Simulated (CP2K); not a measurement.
**CH6AsB (SMILES CB[AsH2]): GFN2-xTB**

What is the energy change on altering one bond length of CH6AsB at GFN2-xTB? 

The calculation is run with CP2K 2026.2.

2 further runs of the same task are left out: 1 that didn't finish, 1 set aside as unsound or not needed.

## Step 1: Starting point

CH6AsB: 9 atoms, total charge 0, spin state singlet. As SMILES, `CB[AsH2]`. Geometry: a GFN2-xTB relaxation, a rough one for these elements and not checked as a minimum. This is one conformer, not always the lowest.

Bond lengths: C1–B2 1.567 Å, B2–As3 2.036 Å, C1–H4 1.093 Å, C1–H5 1.088 Å, C1–H6 1.093 Å, B2–H7 1.174 Å, As3–H8 1.508 Å, As3–H9 1.507 Å. Some angles: C1–B2–As3 119.8°, C1–B2–H7 120.1°, As3–B2–H7 120.2°, B2–C1–H4 110.0°, B2–C1–H5 115.5°, B2–C1–H6 110.4°, B2–As3–H8 92.4°, B2–As3–H9 92.0°, H4–C1–H5 107.7°, H4–C1–H6 104.9°.

## Step 2: A single-point energy at GFN2-xTB

Input file molecule.xyz:

```xyz
9

C     -0.669400     0.978610    -0.753440
B      0.372700    -0.061900    -0.219080
As    -0.027060    -1.111450     1.478610
H     -1.622760     0.482480    -0.953920
H     -0.378410     1.512160    -1.655940
H     -0.894950     1.721140     0.016000
H      1.377420    -0.239500    -0.800340
H      0.478160    -2.398890     0.876330
H      1.364310    -0.882660     2.011790
```

Input file gas.inp:

```
&global
  project gas
  run_type ENERGY
  print_level MEDIUM
&end global

&force_eval
  method QS
  &dft
    &qs
      method XTB
      eps_default 1.0E-10
      &xtb
        gfn_type TBLITE
        &tblite
          method GFN2
        &end tblite
        check_atomic_charges F
      &end xtb
    &end qs
    &poisson
      periodic NONE
      poisson_solver ANALYTIC
    &end poisson
    &scf
      scf_guess ATOMIC
      eps_scf 1.0E-07
      max_scf 150
      added_mos 8
      &diagonalization
        algorithm STANDARD
      &end diagonalization
      &mixing
        method DIRECT_P_MIXING
        alpha 0.4
      &end mixing
      &smear ON
        method FERMI_DIRAC
        electronic_temperature [K] 300
      &end smear
    &end scf
    &print
      &moments
        periodic F
        reference COM
        max_moment 1
      &end moments
      &mo ON
        energies T
        occupation_numbers T
        ndigits 6
        &each
          qs_scf 0
        &end each
        add_last NUMERIC
      &end mo
      &hirshfeld OFF
      &end hirshfeld
    &end print
  &end dft
  &subsys
    &cell
      abc 15 16.1 15.7
      periodic NONE
    &end cell
    &topology
      coord_file_name molecule.xyz
      coord_file_format XYZ
      &center_coordinates
      &end center_coordinates
    &end topology
  &end subsys
&end force_eval
```

Command:

```
$ OMP_NUM_THREADS=1 cp2k.psmp -i gas.inp -o gas.out
```

The program printed:

```text
CP2K| version string:                                       CP2K version 2026.2
[...]
 GLOBAL| Method name                                                        CP2K
[...]
 GLOBAL| Run type                                                         ENERGY
[...]
                             - Atoms:                                          9
[...]
                             - Spherical basis functions:                     23
[...]
 Number of electrons:                                                         18
[...]
  *** SCF run converged in    20 steps ***
[...]
  Fermi energy:                                                -0.29129449162337
[...]
 TB_DIPOLE| Moment [Debye]         -0.67200437       0.45814968      -0.07654972
 TB_DIPOLE| Derivative [a.u.]       0.00000000       0.00000000       0.00000000
[...]
 ENERGY| Total FORCE_EVAL ( QS ) energy [hartree]             -8.763127339075016
[...]
```

It took 0.99 s on 1 thread of Intel Xeon 6975P-C (Granite Rapids), shared host; peak memory 0.18 GiB.

## Step 3: The distorted shape

Input file molecule.xyz:

```xyz
9

C     -0.589443     1.188533    -1.092999
B      0.452657     0.148023    -0.558639
As    -0.027060    -1.111450     1.478610
H     -1.542803     0.692403    -1.293479
H     -0.298453     1.722083    -1.995499
H     -0.814993     1.931063    -0.323559
H      1.457377    -0.029577    -1.139899
H      0.478160    -2.398890     0.876330
H      1.364310    -0.882660     2.011790
```

Input file calc.inp:

```
&GLOBAL
 PROJECT_NAME calc
 RUN_TYPE ENERGY
 PRINT_LEVEL MEDIUM
&END GLOBAL

&FORCE_EVAL
 METHOD QS
 &DFT
  ! Quickstep
  &QS
   METHOD XTB
   EPS_DEFAULT 1.0E-10
   &XTB
    GFN_TYPE TBLITE
    &TBLITE
     METHOD GFN2
    &END TBLITE
    CHECK_ATOMIC_CHARGES F
   &END XTB
  &END QS
  &POISSON
   PERIODIC NONE
   POISSON_SOLVER ANALYTIC
  &END POISSON
  &SCF
   SCF_GUESS ATOMIC
   EPS_SCF 1.0E-07
   MAX_SCF 150
   ADDED_MOS 8
   &DIAGONALIZATION
    ALGORITHM STANDARD
   &END DIAGONALIZATION
   &MIXING
    METHOD DIRECT_P_MIXING
    ALPHA 0.4
   &END MIXING
   &SMEAR ON
    METHOD FERMI_DIRAC
    ELECTRONIC_TEMPERATURE [K] 300
   &END SMEAR
  &END SCF
  ! extra output
  &PRINT
   &MOMENTS
    PERIODIC F
    REFERENCE COM
    MAX_MOMENT 1
   &END MOMENTS
   &MO ON
    ENERGIES T
    OCCUPATION_NUMBERS T
    NDIGITS 6
    &EACH
     QS_SCF 0
    &END EACH
    ADD_LAST NUMERIC
   &END MO
   &HIRSHFELD OFF
   &END HIRSHFELD
  &END PRINT
 &END DFT
 ! structure
 &SUBSYS
  ! vacuum box
  &CELL
   ABC 15 16.3 16
   PERIODIC NONE
  &END CELL
  &TOPOLOGY
   COORD_FILE_NAME molecule.xyz
   COORD_FILE_FORMAT XYZ
   &CENTER_COORDINATES
   &END CENTER_COORDINATES
  &END TOPOLOGY
 &END SUBSYS
&END FORCE_EVAL
```

Command:

```
$ OMP_NUM_THREADS=1 cp2k.psmp calc.inp > calc.out
```

The program printed:

```text
CP2K| version string:                                       CP2K version 2026.2
[...]
 GLOBAL| Method name                                                        CP2K
[...]
 GLOBAL| Run type                                                         ENERGY
[...]
                             - Atoms:                                          9
[...]
                             - Spherical basis functions:                     23
[...]
 Number of electrons:                                                         18
[...]
  *** SCF run converged in    21 steps ***
[...]
  Fermi energy:                                                -0.28892725413768
[...]
 TB_DIPOLE| Moment [Debye]         -0.72277200       0.65056672      -0.29614565
 TB_DIPOLE| Derivative [a.u.]       0.00000000       0.00000000       0.00000000
[...]
 ENERGY| Total FORCE_EVAL ( QS ) energy [hartree]             -8.743598437105922
[...]
```

It took 0.95 s on 1 thread of Intel Xeon 6975P-C (Granite Rapids), shared host; peak memory 0.19 GiB.

## Step 4: What came out

At GFN2-xTB:

| quantity | value |
| --- | --- |
| first shape: total energy | -8.76313 Eh |
| first shape: dipole moment (from atomic charges alone) | 0.82 D |
| first shape: HOMO energy | -9.96 eV |
| first shape: LUMO energy | -7.03 eV |
| first shape: HOMO–LUMO gap | 2.93 eV |
| distorted shape: total energy | -8.74360 Eh |
| distorted shape: dipole moment (from atomic charges alone) | 1.02 D |
| distorted shape: HOMO energy | -9.67 eV |
| distorted shape: LUMO energy | -6.97 eV |
| distorted shape: HOMO–LUMO gap | 2.70 eV |
| energy change with the B2–As3 bond stretched from 2.036 to 2.443 Å | 0.531 eV |

In words: With the B2–As3 bond stretched from 2.036 to 2.443 Å the energy rises by 0.53 eV (51.3 kJ/mol). The dipole (first shape) comes from point charges on the atoms alone, without atomic dipoles, so it is partial. The dipole (distorted shape) comes from point charges on the atoms alone, without atomic dipoles, so it is partial.
